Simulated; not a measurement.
# CoSi2: relaxing cell and atoms, part 3 of 4

The task, for CoSi2: 4 runs in a chain (relaxing cell and atoms).

DFT PBE, scalar-relativistic, plane waves, PAW. The steps go on from the part before.

## 4. Relaxing cell and atoms

It takes the final geometry of step 2: the cell is strained.

The input, input.yaml:

```yaml
crystal:
  lattice:
    - [3.8286561865, 0.0, 0.0]
    - [-1.9143280932, 3.3157135199, 0.0]
    - [0.0, 0.0, 9.2039689352]
  atoms:
    - { symbol: Si, position: [0.6666666667, 0.3333333333, 0.0834928984] }
    - { symbol: Co, position: [0.0, 0.0, 0.1666666667] }
    - { symbol: Si, position: [0.3333333333, 0.6666666667, 0.2498404349] }
    - { symbol: Si, position: [0.0, 0.0, 0.4168262317] }
    - { symbol: Co, position: [0.3333333333, 0.6666666667, 0.5] }
    - { symbol: Si, position: [0.6666666667, 0.3333333333, 0.5831737683] }
    - { symbol: Si, position: [0.3333333333, 0.6666666667, 0.7501595651] }
    - { symbol: Co, position: [0.6666666667, 0.3333333333, 0.8333333333] }
    - { symbol: Si, position: [0.0, 0.0, 0.9165071016] }
scf:
  occupations: { method: methfessel_paxton, width: 0.1 }
output:
  forces: true
  stress: true
  eigenvalues: true
kpoints:
  mp_grid: { grid: [18, 18, 6] }
hamiltonian:
  xc: pbe
relax:
  f_tol: 0.005
  adjacent_minimum: "off"
  cell: { stress_tol: 0.03, fix: [a, b, alpha, beta, gamma] }
```

Launch:

```bash
$ dft run input.yaml --threads 4 --pin off --max-ram 10240MiB --backend cpu --events-out ev --progress --plain --runs-dir out
```

The program printed:

```text
Warning: RAYON_NUM_THREADS=4 ignored (pool sized by the plan → 4); use --threads N
Engine: dft, x86_64-unknown-linux-gnu
Pseudopotentials: kind: paw
Pseudopotential: Si, paw, valence charge 4, recommended cutoff 420 eV (normal), Si.paw
Pseudopotential: Co, paw, valence charge 17, recommended cutoff 420 eV (normal), Co.paw
Functional definition: PBE
  parameter kappa = 0.804
  parameter beta = 0.06672455060314922
  exchange = pbe_x(kappa = kappa, mu = beta*pi^2/3)
  correlation = pbe_c(beta = beta)
Crystal: 9 atoms, lattice volume = 116.842 Å³
Basis set: ecut = 420 eV, 2275 PW (Γ), exchange–correlation on 54×54×128 points (8 copies of the dense FFT grid, shifted against one another)
Bands: 47, of which v1, the nominal top of the filled ones, is band 38 counted from 1 (37 counted from 0)
Symmetry: 36 space group operations
Space group: R-3m (ITA 166), of the structure as read, at distance tolerance 4.9e-5 Å
k-points: 202 of 1944
Non-local potential: Si, projectors of the file, l = 0: 2, l = 1: 2, l = 2: 2
Non-local potential: Co, projectors of the file, l = 0: 3, l = 1: 2, l = 2: 3, l = 3: 1
PAW form: soft (Blöchl's): semilocal exchange-correlation on the pseudo side does not see the compensation charge
PAW one-centre angular grid: Si, 110 points (default); XC on 64 Gauss nodes
PAW one-centre angular grid: Co, 590 points (default); XC on 64 Gauss nodes
Initial density: superposition of atomic densities (neutral atoms: chi_scale 0, normalization atom), corrected by the library's trained network
Initial wavefunctions: pseudopotential atomic-orbital guess
Functional: x = pbe(κ = 0.804, μ = 0.2195149727645171), c = pbe(β = 0.06672455060314922)
SCF iter   1: F=—  HF=-19197.492137 eV  |F-HF|=—  |Δ(HF+E_count)|=         —  Δρ=4.80e-3  dr2=2.69e-2  ethr=1.77e-3  ⟨swp⟩=7.5  Hψ=40122  notcnv=0  defer=45
preconditioner: auto → Kerker (q_TF=auto, 2.534 Å⁻¹)  [metal: Δε(μ)=0.006 eV  Ē_g=7.064 eV  σ=0.100 eV  W_gap=0.05  n_scr=36 (ndim 8)  ℏωp=24.5 eV  f_vac=0.003  D(μ)=3.06/eV (n_scr^D=24)]
SCF iter   2: F=—  HF=-19197.492014 eV  |F-HF|=—  |Δ(HF+E_count)|=   1.23e-4  S|Δr|=    0.00e0  Δρ=3.59e-3  dr2=1.70e-2  ethr=3.59e-5  ⟨swp⟩=2.0  Hψ=13648  notcnv=0  defer=59
SCF iter   3: F=—  HF=-19197.493128 eV  |F-HF|=—  |Δ(HF+E_count)|=   1.11e-3  S|Δr|=    0.00e0  Δρ=4.89e-3  dr2=1.80e-2  ethr=2.27e-5  ⟨swp⟩=2.0  Hψ=12887  notcnv=0  defer=59
SCF iter   4: F=—  HF=-19197.491871 eV  |F-HF|=—  |Δ(HF+E_count)|=   1.26e-3  S|Δr|=    0.00e0  Δρ=2.43e-3  dr2=4.61e-3  ethr=2.27e-5  ⟨swp⟩=1.0  Hψ=8880  notcnv=0  defer=59
SCF iter   5: F=—  HF=-19197.491607 eV  |F-HF|=—  |Δ(HF+E_count)|=   2.64e-4  S|Δr|=    0.00e0  Δρ=9.49e-4  dr2=7.36e-4  ethr=6.14e-6  ⟨swp⟩=1.0  Hψ=8880  notcnv=0  defer=59
SCF iter   6: F=—  HF=-19197.491563 eV  |F-HF|=—  |Δ(HF+E_count)|=   4.42e-5  S|Δr|=    0.00e0  Δρ=1.18e-4  dr2=1.38e-5  ethr=9.82e-7  ⟨swp⟩=2.1  Hψ=10937  notcnv=0  defer=59
SCF iter   7: F=—  HF=-19197.491522 eV  |F-HF|=—  |Δ(HF+E_count)|=   4.04e-5  S|Δr|=    0.00e0  Δρ=3.13e-5  dr2=9.44e-7  ethr=1.84e-8  ⟨swp⟩=2.0  Hψ=13915  notcnv=0  defer=59
SCF iter   8: F=-19197.491522 eV  HF=-19197.491522 eV  |F-HF|=6.52e-8  |Δ(HF+E_count)|=   5.26e-8  S|Δr|=    0.00e0  Δρ=9.70e-6  dr2=7.09e-8  ethr=1.33e-10  ⟨swp⟩=9.4  Hψ=44837  notcnv=0
SCF 1 converged in 8 iterations: F = -19197.491522 eV  dr2 = 7.09e-8
relax step   1: F+E_penalty+E_count = -19197.49152211 eV  Δ(F+E_penalty+E_count) = +0.000e0 eV  max|allowed force component| = 1.857e-1 eV/Å  Δτ_max = 0.0000 Å  P = -1.998 GPa  Ω = 116.842 Å³  fix = [a, b, alpha, beta, gamma]  reactions: a -3.807, b -3.807 GPa  (8 SCF iters, dr2 threshold 1.00e-7 eV, accepted)
Crystal: 9 atoms, lattice volume = 116.925 Å³
Initial density: handed on by an earlier stage of this run
Initial wavefunctions: those handed on with the density
iter 1 solved again at ethr=4.77e-7 eV; its pass at ethr=3.10e-3 eV (dr2=3.58e-4 eV) is discarded
SCF iter   1: F=—  HF=-19197.497301 eV  |F-HF|=—  |Δ(HF+E_count)|=         —  Δρ=5.17e-4  dr2=4.14e-4  ethr=4.77e-7  ⟨swp⟩=2.9  Hψ=43676  notcnv=0
preconditioner: auto → Kerker (q_TF=auto, 2.534 Å⁻¹)  [metal: Δε(μ)=0.004 eV  Ē_g=7.065 eV  σ=0.100 eV  W_gap=0.03  n_scr=36 (ndim 8)  ℏωp=24.5 eV  f_vac=0.000  D(μ)=3.02/eV (n_scr^D=24)]
SCF iter   2: F=—  HF=-19197.497172 eV  |F-HF|=—  |Δ(HF+E_count)|=   1.29e-4  S|Δr|=    0.00e0  Δρ=3.19e-4  dr2=1.61e-4  ethr=4.77e-7  ⟨swp⟩=1.0  Hψ=9497  notcnv=0
SCF iter   3: F=-19197.497119 eV  HF=-19197.497119 eV  |F-HF|=1.78e-7  |Δ(HF+E_count)|=   5.27e-5  S|Δr|=    0.00e0  Δρ=2.63e-5  dr2=6.20e-7  ethr=1.20e-9  ⟨swp⟩=6.3  Hψ=50523  notcnv=0
SCF 2 converged in 3 iterations: F = -19197.497119 eV  dr2 = 6.20e-7
relax step   2: F+E_penalty+E_count = -19197.49711892 eV  Δ(F+E_penalty+E_count) = -5.597e-3 eV  max|allowed force component| = 1.184e-1 eV/Å  Δτ_max = 0.0055 Å  P = -2.148 GPa  Ω = 116.925 Å³  energy of the carried Pulay correction = -3.589e-5 eV  fix = [a, b, alpha, beta, gamma]  reactions: a -3.651, b -3.651 GPa  (3 SCF iters, dr2 threshold 9.00e-7 eV, accepted)
Crystal: 9 atoms, lattice volume = 116.843 Å³
iter 1 solved again at ethr=1.56e-6 eV; its pass at ethr=3.10e-3 eV (dr2=1.17e-3 eV) is discarded
SCF iter   1: F=—  HF=-19197.501429 eV  |F-HF|=—  |Δ(HF+E_count)|=         —  Δρ=1.00e-3  dr2=1.29e-3  ethr=1.56e-6  ⟨swp⟩=2.4  Hψ=40471  notcnv=0
preconditioner: auto → Kerker (q_TF=auto, 2.534 Å⁻¹)  [metal: Δε(μ)=0.001 eV  Ē_g=7.070 eV  σ=0.100 eV  W_gap=0.01  n_scr=36 (ndim 8)  ℏωp=24.5 eV  f_vac=0.000  D(μ)=2.99/eV (n_scr^D=24)]
SCF iter   2: F=—  HF=-19197.501196 eV  |F-HF|=—  |Δ(HF+E_count)|=   2.33e-4  S|Δr|=    0.00e0  Δρ=6.06e-4  dr2=4.89e-4  ethr=1.56e-6  ⟨swp⟩=1.0  Hψ=9494  notcnv=0
SCF iter   3: F=—  HF=-19197.501004 eV  |F-HF|=—  |Δ(HF+E_count)|=   1.92e-4  S|Δr|=    0.00e0  Δρ=6.69e-5  dr2=4.04e-6  ethr=6.52e-7  ⟨swp⟩=2.0  Hψ=14140  notcnv=0
SCF iter   4: F=-19197.501003 eV  HF=-19197.501003 eV  |F-HF|=1.65e-7  |Δ(HF+E_count)|=   8.54e-7  S|Δr|=    0.00e0  Δρ=2.20e-5  dr2=3.54e-7  ethr=1.20e-9  ⟨swp⟩=7.7  Hψ=41793  notcnv=0
SCF 3 converged in 4 iterations: F = -19197.501003 eV  dr2 = 3.54e-7
relax step   3: F+E_penalty+E_count = -19197.50100300 eV  Δ(F+E_penalty+E_count) = -3.884e-3 eV  max|allowed force component| = 1.901e-3 eV/Å  Δτ_max = 0.0117 Å  P = -2.045 GPa  Ω = 116.843 Å³  energy of the carried Pulay correction = -6.337e-7 eV  fix = [a, b, alpha, beta, gamma]  reactions: a -3.138, b -3.138 GPa  (4 SCF iters, dr2 threshold 9.00e-7 eV, accepted)
Crystal: 9 atoms, lattice volume = 116.918 Å³
iter 1 solved again at ethr=4.51e-9 eV; its pass at ethr=3.10e-3 eV (dr2=3.38e-6 eV) is discarded
SCF iter   1: F=—  HF=-19197.501042 eV  |F-HF|=—  |Δ(HF+E_count)|=         —  Δρ=9.47e-5  dr2=4.29e-6  ethr=4.51e-9  ⟨swp⟩=3.1  Hψ=48220  notcnv=0
preconditioner: auto → Kerker (q_TF=auto, 2.534 Å⁻¹)  [metal: Δε(μ)=0.002 eV  Ē_g=7.065 eV  σ=0.100 eV  W_gap=0.02  n_scr=36 (ndim 8)  ℏωp=24.5 eV  f_vac=0.000  D(μ)=2.97/eV (n_scr^D=24)]
SCF iter   2: F=—  HF=-19197.500999 eV  |F-HF|=—  |Δ(HF+E_count)|=   4.33e-5  S|Δr|=    0.00e0  Δρ=4.91e-5  dr2=1.71e-6  ethr=4.51e-9  ⟨swp⟩=1.8  Hψ=11810  notcnv=0
SCF iter   3: F=—  HF=-19197.500998 eV  |F-HF|=—  |Δ(HF+E_count)|=   1.29e-7  S|Δr|=    0.00e0  Δρ=1.42e-5  dr2=3.12e-7  ethr=2.29e-9  ⟨swp⟩=1.0  Hψ=9494  notcnv=0
SCF iter   4: F=-19197.500998 eV  HF=-19197.500998 eV  |F-HF|=2.10e-8  |Δ(HF+E_count)|=   1.92e-8  S|Δr|=    0.00e0  Δρ=5.62e-6  dr2=4.76e-8  ethr=6.64e-11  ⟨swp⟩=3.3  Hψ=40130  notcnv=0
SCF 4 converged in 4 iterations: F = -19197.500998 eV  dr2 = 4.76e-8
relax step   4: F+E_penalty+E_count = -19197.50099835 eV  Δ(F+E_penalty+E_count) = +4.645e-6 eV  max|allowed force component| = 1.455e-4 eV/Å  Δτ_max = 0.0008 Å  P = -2.156 GPa  Ω = 116.918 Å³  energy of the carried Pulay correction = -3.295e-5 eV  fix = [a, b, alpha, beta, gamma]  reactions: a -3.213, b -3.213 GPa  (4 SCF iters, dr2 threshold 4.98e-8 eV, accepted)
Crystal: 9 atoms, lattice volume = 116.903 Å³
iter 1 solved again at ethr=1.36e-10 eV; its pass at ethr=3.10e-3 eV (dr2=1.02e-7 eV) is discarded
SCF iter   1: F=—  HF=-19197.501050 eV  |F-HF|=—  |Δ(HF+E_count)|=         —  Δρ=1.90e-5  dr2=1.70e-7  ethr=1.36e-10  ⟨swp⟩=3.1  Hψ=49662  notcnv=0
preconditioner: auto → Kerker (q_TF=auto, 2.534 Å⁻¹)  [metal: Δε(μ)=0.002 eV  Ē_g=7.066 eV  σ=0.100 eV  W_gap=0.02  n_scr=36 (ndim 8)  ℏωp=24.5 eV  f_vac=0.000  D(μ)=2.97/eV (n_scr^D=24)]
SCF iter   2: F=—  HF=-19197.501007 eV  |F-HF|=—  |Δ(HF+E_count)|=   4.28e-5  S|Δr|=    0.00e0  Δρ=9.20e-6  dr2=5.05e-8  ethr=1.36e-10  ⟨swp⟩=2.0  Hψ=14613  notcnv=0
SCF iter   3: F=—  HF=-19197.501007 eV  |F-HF|=—  |Δ(HF+E_count)|=   3.53e-9  S|Δr|=    0.00e0  Δρ=2.53e-6  dr2=8.60e-9  ethr=6.74e-11  ⟨swp⟩=2.1  Hψ=14663  notcnv=0
SCF iter   4: F=-19197.501007 eV  HF=-19197.501007 eV  |F-HF|=6.62e-10  |Δ(HF+E_count)|=   1.78e-9  S|Δr|=    0.00e0  Δρ=6.65e-7  dr2=6.18e-10  ethr=6.02e-12  ⟨swp⟩=4.0  Hψ=30583  notcnv=0
SCF 5 converged in 4 iterations: F = -19197.501007 eV  dr2 = 6.18e-10
relax step   5: F+E_penalty+E_count = -19197.50100721 eV  Δ(F+E_penalty+E_count) = -8.858e-6 eV  max|allowed force component| = 7.470e-6 eV/Å  Δτ_max = 0.0001 Å  P = -2.133 GPa  Ω = 116.903 Å³  energy of the carried Pulay correction = -2.616e-5 eV  fix = [a, b, alpha, beta, gamma]  reactions: a -3.199, b -3.199 GPa  (4 SCF iters, dr2 threshold 4.52e-9 eV, accepted)
Initial wavefunctions: pseudopotential atomic-orbital guess (no wavefunctions were taken with the density)
iter 1 solved again at ethr=4.55e-6 eV; its pass at ethr=3.10e-3 eV (dr2=3.42e-3 eV) is discarded
SCF iter   1: F=—  HF=-19197.501071 eV  |F-HF|=—  |Δ(HF+E_count)|=         —  Δρ=1.83e-6  dr2=2.17e-9  ethr=4.55e-6  ⟨swp⟩=2.9  Hψ=59437  notcnv=0
eigensolver tolerance schedule: the retry pair's looser diagonalisation over-reported the residual by 1575707.61 of it (diagonalisation noise at an unbounded share of the residual, at the tolerance the schedule requests for it); recorded, not acted on — ethr = c·dr2/N_el stays at c = 1.0e-1
SCF iter   2: F=—  HF=-19197.501030 eV  |F-HF|=—  |Δ(HF+E_count)|=   4.10e-5  S|Δr|=    0.00e0  Δρ=2.45e-6  dr2=2.46e-9  ethr=2.89e-12  ⟨swp⟩=4.1  Hψ=29012  notcnv=0
SCF iter   3: F=—  HF=-19197.501030 eV  |F-HF|=—  |Δ(HF+E_count)|=  1.27e-10  S|Δr|=    0.00e0  Δρ=8.21e-7  dr2=3.99e-10  ethr=2.89e-12  ⟨swp⟩=1.0  Hψ=9490  notcnv=0
SCF iter   4: F=—  HF=-19197.501030 eV  |F-HF|=—  |Δ(HF+E_count)|=  4.73e-11  S|Δr|=    0.00e0  Δρ=2.02e-7  dr2=5.33e-11  ethr=1.00e-12  ⟨swp⟩=1.0  Hψ=9490  notcnv=0
SCF iter   5: F=-19197.501030 eV  HF=-19197.501030 eV  |F-HF|=3.64e-12  |Δ(HF+E_count)|=  1.09e-11  S|Δr|=    0.00e0  Δρ=1.79e-7  dr2=2.74e-11  ethr=1.00e-12  ⟨swp⟩=6.2  Hψ=33977  notcnv=0
SCF 6 converged in 5 iterations: F = -19197.501030 eV  dr2 = 2.74e-11
relax step   6: F+E_penalty+E_count = -19197.50103010 eV  Δ(F+E_penalty+E_count) = -2.288e-5 eV  max|allowed force component| = 8.495e-6 eV/Å  Δτ_max = 0.0000 Å  P = -2.133 GPa  Ω = 116.903 Å³  fix = [a, b, alpha, beta, gamma]  reactions: a -3.199, b -3.199 GPa  stress off target by 6.40e-4 GPa on what of the cell is left free  SCF on the basis re-selected at this cell (its energy is not comparable with the rows above)  (5 SCF iters)
basis re-selected at this cell: Δ(F+E_penalty+E_count) = -2.288e-5 eV, ΔP = +0.000 GPa vs the last step (what re-selecting the basis moved, of the pressure what is left beyond the Pulay correction that the steps carried, after the strain that the cell walked since its last selection, with what the two solves' SCF thresholds leave and, on support functions, any second-order correction that the steps lacked; it is no measure of the basis error at this ecutwfc). This SCF's stress stands 6.40e-4 GPa from its target on what of the cell is left free (relax.cell.stress_tol is 3.00e-2 GPa) and its largest allowed force component is 8.49e-6 eV/Å (relax.f_tol is 5.00e-3 eV/Å): within both
SCF converged after 5 iterations
Stability not checked: this state was not tested for a lower state beside it, because cold or Methfessel-Paxton smearing, or corrected tetrahedra, fill the levels in a way that the test cannot read (fill_not_monotonic; see scf.lower_state_search)
Free energy (F): -19197.501030 eV
Harris-Foulkes:  -19197.501030 eV  (|F-HF|=3.64e-12)
Internal energy: -19197.501602 eV  (E = F + TS)
E sigma→0 (E₀):  -19197.501173 eV
Entropy (-TS):   0.000572 eV (0.064 meV/atom)
Fermi energy:    12.651434 eV
--- Per-component energies (eV) ---
  E_band       = -866.847417
  E_kinetic    = 1638.963343
  E_local      = -12337.157042  (includes V_loc(G=0)·N_el)
  E_nonlocal   = 1503.269661
  E_hartree    = 5364.544166
  E_xc         = -820.946381
  E_vxc        = -913.963404  (∫ρ·V_xc dr)
  E_paw        = -7623.813000  (= ΣΔE_a)
  E_vpaw       = -1487.048673  (= ΣTr[D̂ρ^β])
  E_aug_tail   = 0.000321  (compensation charges beyond the density's cutoff)
  E_ewald      = -6922.362670
  E_smearing   = 0.000572  (= −TS)
  E_closure    = 0.000000  (closes the sum)
  Σ components = -19197.501030   (vs F -19197.501030, Δ=0.00e0)
--- Forces (eV/Å), atoms counted from 1 ---
  atom   1  Si    -0.00000000     0.00000000    -0.00000849
  atom   2  Co    -0.00000000     0.00000000     0.00000000
  atom   3  Si     0.00000000    -0.00000000     0.00000849
  atom   4  Si    -0.00000000     0.00000000    -0.00000849
  atom   5  Co     0.00000000     0.00000000     0.00000000
  atom   6  Si     0.00000000     0.00000000     0.00000849
  atom   7  Si    -0.00000000     0.00000000    -0.00000849
  atom   8  Co     0.00000000    -0.00000000     0.00000000
  atom   9  Si     0.00000000    -0.00000000     0.00000849
  max |Σ_I F_I| component: 2.22e-16 eV/Å
--- Stress (GPa, compression-positive) ---
       -3.199380      -0.000000       0.000000
       -0.000000      -3.199380       0.000000
        0.000000       0.000000       0.000640
  P = ⅓ Tr σ = -2.1327 GPa (-21.327 kbar)
--- Band table (eV; the first three rows and the last of 202) ---
  k-point 0: bands = ["-82.0779", "-82.0779", "-82.0779", "-45.3938", "-45.3938", "-45.3938", "-45.3938", "-45.3935", "-45.3935", "-45.3873", "-45.3873", "-45.3855", "-0.3761", "1.2838", "1.2838", "5.6434", "5.6434", "8.5994", "8.5994", "8.7026", "8.9868", "8.9868", "8.9868", "8.9868", "10.7179", "10.7179", "10.7179", "10.7179", "10.7972", "10.7972", "11.1079", "11.1079", "13.0645", "13.0645", "13.0645", "13.0645", "13.2507", "15.0069", "15.0069", "15.9448", "15.9448", "15.9769", "15.9769", "16.1273", "16.1273", "16.1273", "16.1273"]
  k-point 1: bands = ["-82.0779", "-82.0779", "-82.0779", "-45.3939", "-45.3939", "-45.3938", "-45.3938", "-45.3935", "-45.3935", "-45.3877", "-45.3870", "-45.3856", "-0.3286", "0.7884", "1.8514", "4.8615", "6.4076", "8.5816", "8.6158", "8.6158", "8.9126", "8.9126", "9.0370", "9.0370", "10.6557", "10.6557", "10.7660", "10.7819", "10.7819", "10.8456", "10.8456", "11.6003", "12.6224", "12.6224", "13.3355", "13.5458", "13.5458", "14.8274", "15.0714", "15.1990", "15.4711", "15.4711", "16.0089", "16.0089", "16.3072", "16.3072", "16.4614"]
  k-point 2: bands = ["-82.0779", "-82.0779", "-82.0779", "-45.3939", "-45.3939", "-45.3937", "-45.3937", "-45.3936", "-45.3936", "-45.3879", "-45.3865", "-45.3858", "-0.1866", "0.3748", "2.4648", "4.1101", "7.1180", "8.2442", "8.6632", "8.6632", "8.8238", "8.8238", "9.0632", "9.0632", "10.5660", "10.6540", "10.6540", "10.7415", "10.7415", "11.0068", "11.0068", "12.2426", "12.2695", "12.2695", "13.4624", "14.0378", "14.0378", "14.3223", "14.5358", "14.9970", "14.9970", "15.0747", "15.9424", "15.9424", "16.5521", "16.5521", "16.7849"]
  k-point 201: bands = ["-82.0779", "-82.0779", "-82.0779", "-45.3950", "-45.3950", "-45.3950", "-45.3947", "-45.3947", "-45.3947", "-45.3865", "-45.3865", "-45.3865", "3.8963", "3.8963", "3.8963", "4.1350", "4.1350", "4.1350", "7.5356", "7.5356", "7.5356", "7.6406", "7.6406", "7.6406", "9.9489", "9.9489", "9.9489", "10.5455", "10.5455", "10.5455", "10.9377", "10.9377", "10.9377", "11.4477", "11.4477", "11.4477", "12.0600", "12.0600", "12.0600", "15.7581", "15.7581", "15.7581", "16.2696", "16.2696", "16.2696", "19.3358", "19.3358"]
--- Relaxed structure (5 steps of the walk, 5 accepted, 1 SCFs on fresh bases) ---
  F+E_penalty+E_count = -19197.50103010 eV   max|allowed force component| = 8.495e-6 eV/Å   (the final SCF, on the basis selected at the relaxed cell)
  cell:  # Å, volume = 116.9025 Å³
    - [3.8286561865199467, -2.886748905849607e-11, -3.197142298100501e-129]
    - [-1.9143280932349733, 3.3157135198971597, 6.274773830654439e-129]
    - [-7.685829429229405e-129, 1.298050146922775e-128, 9.208746883542307]
  atoms:
    - { symbol: Si, position: [0.6666666666666666, 0.3333333333333333, 0.0852915989111265] }
    - { symbol: Co, position: [1.3835975151289204e-35, 8.139061463667084e-35, 0.16666666666666669] }
    - { symbol: Si, position: [0.3333333333333333, 0.6666666666666667, 0.24804173442220687] }
    - { symbol: Si, position: [-6.084142895433301e-34, -5.510897563770059e-34, 0.41862493224445985] }
    - { symbol: Co, position: [0.3333333333333333, 0.6666666666666667, 0.5] }
    - { symbol: Si, position: [0.6666666666666666, 0.3333333333333333, 0.5813750677555402] }
    - { symbol: Si, position: [0.3333333333333333, 0.6666666666666667, 0.7519582655777932] }
    - { symbol: Co, position: [0.6666666666666666, 0.3333333333333333, 0.8333333333333334] }
    - { symbol: Si, position: [5.676099141836316e-34, 4.0085774081403125e-34, 0.9147084010888736] }
```

It took 68 s on 4 threads of Intel Xeon 6975P-C (Granite Rapids), shared host; peak memory 1.1 GiB.

Step by step:

| step | E - E(step 1) (eV/cell) | largest force component (eV/Å) | pressure (GPa) | volume (Å³) |
| --- | --- | --- | --- | --- |
| 1 | 0.0000 | 0.1857 | -2.00 | 116.84 |
| 2 | -0.0056 | 0.1184 | -2.15 | 116.93 |
| 3 | -0.0095 | 0.0019 | -2.05 | 116.84 |
| 4 | -0.0095 | 0.0001 | -2.16 | 116.92 |
| 5 | -0.0095 | 0.0000 | -2.13 | 116.90 |
| 6 | -0.0095 | 0.0000 | -2.13 | 116.90 |

Step 1 is the start. Step 6 repeats the geometry before it on a plane-wave basis chosen anew for that cell, so its energy need not be comparable with the rows above.

|  | before | after | change |
| --- | --- | --- | --- |
| a (Å) | 3.829 | 3.829 | 0.0 % |
| b (Å) | 3.829 | 3.829 | 0.0 % |
| c (Å) | 9.204 | 9.209 | +0.1 % |
| volume (Å³/atom) | 12.98 | 12.99 | +0.1 % |
| shortest distance (Å) | 2.302 | 2.320 | +0.8 % |
| space group (0.01 Å) | R-3m | R-3m | same |

The run keeps the 36 symmetry operations of the start, so it could not have lowered the symmetry.

(Part 3 of 4 ends here.)
